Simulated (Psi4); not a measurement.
# B2PLYP/STO-3G (density fitting, density fitting for correlation, sweep point 1) run of C2H9NSi (SMILES CN(C)[SiH3])

What is the vertical singlet–triplet gap of C2H9NSi at B2PLYP/STO-3G (density fitting, density fitting for correlation, sweep point 1)? 

The results are computed with Psi4 1.11.

## (1) The molecule

C2H9NSi: 13 atoms, total charge 0, spin state singlet. SMILES: `CN(C)[SiH3]`. The coordinates come from a PBE0-D4/def2-TZVP relaxation.

Bond lengths: C1–N2 1.442 Å, N2–C3 1.442 Å, N2–Si4 1.717 Å, C1–H5 1.101 Å, C1–H6 1.097 Å, C1–H7 1.092 Å, C3–H8 1.097 Å, C3–H9 1.101 Å, C3–H10 1.092 Å, Si4–H11 1.497 Å, Si4–H12 1.487 Å, Si4–H13 1.487 Å. Some angles: C1–N2–C3 113.7°, C1–N2–Si4 120.9°, C3–N2–Si4 120.9°, N2–C1–H5 112.8°, N2–C1–H6 110.4°, N2–C1–H7 110.5°, N2–C3–H8 110.4°, N2–C3–H9 112.8°, N2–C3–H10 110.5°, N2–Si4–H11 115.3°.

## (2) The energy at B2PLYP/STO-3G (density fitting, density fitting for correlation, sweep point 1)

File job.inp:

```
memory 1600 MB

molecule {
  C     -0.853400     1.051500    -0.567400
  N     -0.064300     0.101400     0.176900
  C      1.257300     0.576800     0.503700
  Si    -0.404400    -1.580400     0.101900
  H     -0.416100     1.292500    -1.548500
  H     -0.947500     1.991500    -0.009400
  H     -1.860700     0.663700    -0.735400
  H      1.197400     1.509100     1.079000
  H      1.870100     0.778300    -0.388400
  H      1.787100    -0.156700     1.115700
  H      0.068700    -2.275300    -1.137100
  H     -1.879700    -1.752300     0.167000
  H      0.265600    -2.234700     1.256700
  symmetry c1
}

set {
  basis STO-3G
  puream true
  scf_type df
  dft_radial_points 99
  dft_spherical_points 590
  num_frozen_docc 8
}

result = energy('b2plyp')
print_variables()
```

Command:

```console
$ psi4 -i job.inp -o job.out -n 1
```

job.out:

```text
[...]
  Running in c1 symmetry.
[...]
  Nuclear repulsion =  180.635291661471058
[...]
  Multiplicity = 1
[...]
  Nalpha       = 21
  Nbeta        = 21
[...]
    Number of basis functions: 33
[...]
   @DF-RKS iter   1:  -420.35304490593302   -2.95496e+00   6.46527e-03 ADIIS/DIIS
[...]
   @DF-RKS iter   7:  -420.38308271942532   -4.07687e-09   1.67873e-07 DIIS
[...]
    Orbital Energies [Eh]
    ---------------------
    Doubly Occupied:
       1A    -66.481913     2A    -14.564840     3A    -10.464142
       4A    -10.463973     5A     -5.468524     6A     -3.654968
       7A     -3.654472     8A     -3.653800     9A     -0.957992
      10A     -0.766027    11A     -0.679290    12A     -0.565140
      13A     -0.478558    14A     -0.472324    15A     -0.465553
      16A     -0.415459    17A     -0.383010    18A     -0.349858
      19A     -0.340770    20A     -0.337204    21A     -0.171511
[...]
  @DF-RKS Final Energy:  -420.38308271942532
   => Energetics <=
    Nuclear Repulsion Energy =            180.6352916614710580
    One-Electron Energy =                -938.0415867938829706
    Two-Electron Energy =                 357.1564772845048310
    DFT Exchange-Correlation Energy =     -20.1332648715181719
    Empirical Dispersion Energy =           0.0000000000000000
    VV10 Nonlocal Energy =                  0.0000000000000000
    Total Energy =                       -420.3830827194253175
[...]
 Multipole Moments:
 ------------------------------------------------------------------------------------
     Multipole            Electronic (a.u.)      Nuclear  (a.u.)        Total (a.u.)
 ------------------------------------------------------------------------------------
 L = 1.  Multiply by 2.5417464519 to convert [e a0] to [Debye]
 Dipole X            :         -0.8276177            0.8914319            0.0638142
 Dipole Y            :         -2.4361974            2.4339578           -0.0022396
 Dipole Z            :          0.5507364           -0.6775964           -0.1268600
 Magnitude           :                                                    0.1420237
[...]
```

It took 6 s on 1 thread of Intel Xeon 6975P-C (Granite Rapids), shared host; peak memory 0.86 GiB.

## (3) The triplet at the same level

File input.inp:

```
memory 1600 mb

molecule mol {
  0 3
  C     -0.853400     1.051500    -0.567400
  N     -0.064300     0.101400     0.176900
  C      1.257300     0.576800     0.503700
  Si    -0.404400    -1.580400     0.101900
  H     -0.416100     1.292500    -1.548500
  H     -0.947500     1.991500    -0.009400
  H     -1.860700     0.663700    -0.735400
  H      1.197400     1.509100     1.079000
  H      1.870100     0.778300    -0.388400
  H      1.787100    -0.156700     1.115700
  H      0.068700    -2.275300    -1.137100
  H     -1.879700    -1.752300     0.167000
  H      0.265600    -2.234700     1.256700
  symmetry c1
}

set basis STO-3G
set reference uks
set puream true
set scf_type df
set dft_radial_points 99
set dft_spherical_points 590
set num_frozen_docc 8
set maxiter 100

energy("b2plyp")
```

Command:

```console
$ psi4 input.inp input.out -n 1
```

input.out:

```text
[...]
  Running in c1 symmetry.
[...]
  Nuclear repulsion =  180.635291661471058
[...]
  Multiplicity = 3
[...]
  Nalpha       = 22
  Nbeta        = 20
[...]
    Number of basis functions: 33
[...]
   @DF-UKS iter   1:  -420.01477094698561   -2.61668e+00   5.46909e-03 DIIS/ADIIS
[...]
   @DF-UKS iter  10:  -420.05984979632632   -1.44375e-08   6.52027e-07 DIIS
[...]
   @S^2 Observed:                2.003257183E+00
[...]
    Orbital Energies [Eh]
    ---------------------
    Alpha Occupied:
       1A    -66.347031     2A    -14.700922     3A    -10.475994
       4A    -10.475841     5A     -5.355760     6A     -3.545346
       7A     -3.537641     8A     -3.537114     9A     -1.062785
      10A     -0.802984    11A     -0.722727    12A     -0.579986
      13A     -0.542590    14A     -0.516174    15A     -0.472820
      16A     -0.449192    17A     -0.420426    18A     -0.382630
      19A     -0.343638    20A     -0.296516    21A     -0.277847
      22A      0.164215
    Alpha Virtual:
      23A      0.422966    24A      0.423619    25A      0.451430
[...]
  @DF-UKS Final Energy:  -420.05984979632632
   => Energetics <=
    Nuclear Repulsion Energy =            180.6352916614710580
    One-Electron Energy =                -938.1751706980713834
    Two-Electron Energy =                 357.6381534587640658
    DFT Exchange-Correlation Energy =     -20.1581242184901335
    Empirical Dispersion Energy =           0.0000000000000000
    VV10 Nonlocal Energy =                  0.0000000000000000
    Total Energy =                       -420.0598497963263185
[...]
 Multipole Moments:
 ------------------------------------------------------------------------------------
     Multipole            Electronic (a.u.)      Nuclear  (a.u.)        Total (a.u.)
 ------------------------------------------------------------------------------------
 L = 1.  Multiply by 2.5417464519 to convert [e a0] to [Debye]
 Dipole X            :         -0.6080586            0.8914319            0.2833734
 Dipole Y            :         -1.2423324            2.4339578            1.1916253
 Dipole Z            :          0.6470784           -0.6775964           -0.0305181
 Magnitude           :                                                    1.2252358
[...]
```

Run time: 11 s. Hardware: 1 thread of Intel Xeon 6975P-C (Granite Rapids), shared host; peak memory 0.86 GiB.

## (4) Results

At B2PLYP/STO-3G (density fitting, density fitting for correlation, sweep point 1), 8 core orbitals frozen:

| quantity | value |
| --- | --- |
| singlet: total energy | -420.44816 Eh |
| singlet: HOMO energy (SCF part's orbitals) | -4.67 eV |
| singlet: LUMO energy (SCF part's orbitals) | 9.97 eV |
| singlet: HOMO–LUMO gap (SCF part's orbitals) | 14.63 eV |
| triplet: total energy | -420.12356 Eh |
| triplet: ⟨S²⟩ | 2.003 |
| vertical energy of the triplet above the singlet | 8.833 eV |

In words: At this shape the triplet lies 8.83 eV (204 kcal/mol) above the singlet. In a minimal basis such a difference can be off by several eV, whatever the method.
